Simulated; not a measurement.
**Rb2HBr3: properties of a relaxed candidate**

Method: DFT PBE, scalar-relativistic, plane waves, PAW.

### Step 1. The structure to begin with

The structure is hexagonal, space group P6/mmm (No. 191). The conventional cell has a = 8.344 Å, b = 8.344 Å, c = 4.961 Å, α = 90.00°, β = 90.00°, γ = 120.00°. Rb (site symmetry -6m2) has 6 Br at 3.46 Å as nearest neighbours. Br (site symmetry mmm) has 4 Rb at 3.46 Å as nearest neighbours.

As a file:

```
CELL_PARAMETERS angstrom
8.34384 0.00000 0.00000
-4.17192 7.22597 0.00000
0.00000 0.00000 4.96066
ATOMIC_POSITIONS crystal
Rb 0.33333 0.66667 0.00000
Rb 0.66667 0.33333 0.00000
H 0.00000 0.00000 0.00000
Br 0.50000 0.00000 0.50000
Br 0.50000 0.50000 0.50000
Br 0.00000 0.50000 0.50000
```

The cell was relaxed beforehand at this level, starting from a generated guess, and another structure or a mixture of phases may lie lower. At a tolerance of 0.05 Å it has space group P6/mmm (No. 191); it has 49.85 Å³/atom, an uncorrected energy of -0.45 eV/atom over the elements.

### Step 2. Bands, states and charges

input.yaml reads:

```yaml
crystal:
  lattice:
    - [8.3438367545, 0.0, 0.0]
    - [-4.1719183772, 7.2259745944, 0.0]
    - [0.0, 0.0, 4.9606584982]
  atoms:
    - { symbol: Rb, position: [0.3333333333, 0.6666666667, 0.0] }
    - { symbol: Rb, position: [0.6666666667, 0.3333333333, 0.0] }
    - { symbol: H, position: [0.0, 0.0, 0.0] }
    - { symbol: Br, position: [0.5, 0.0, 0.5] }
    - { symbol: Br, position: [0.5, 0.5, 0.5] }
    - { symbol: Br, position: [0.0, 0.5, 0.5] }
basis:
  ecutwfc: 420
kpoints:
  mp_grid: { grid: [6, 6, 8] }
  band_path:
    path:
      - [[0.0, 0.0, 0.0], [0.5, 0.0, 0.0], [0.33333333, 0.33333333, 0.0], [0.0, 0.0, 0.0], [0.0, 0.0, 0.5], [0.5, 0.0, 0.5], [0.33333333, 0.33333333, 0.5], [0.0, 0.0, 0.5]]
      - [[0.5, 0.0, 0.5], [0.5, 0.0, 0.0]]
      - [[0.33333333, 0.33333333, 0.5], [0.33333333, 0.33333333, 0.0]]
    npoints: 14
hamiltonian:
  xc: pbe
scf:
  occupations: { method: gaussian, width: 0.1 }
  n_extra_bands: 15
output:
  forces: true
  stress: true
  eigenvalues: true
  populations: true
  dos: { projected: true, de: 0.02, nscf_kmesh: { grid: [8, 8, 10] } }
  bader: true
  write_density: true
  write_potential: true
  elf: true
  volumetric_format: npy
```

Launch:

```bash
$ dft run input.yaml --threads 1 --pin off --max-ram 2048MiB --backend cpu --events-out ev --progress --plain --runs-dir out
```

**Question.** How long does this run take on 1 thread of Intel Xeon 6975P-C (Granite Rapids), shared host, and how much memory does it need?

About 55 s, with a peak of 1 GiB.
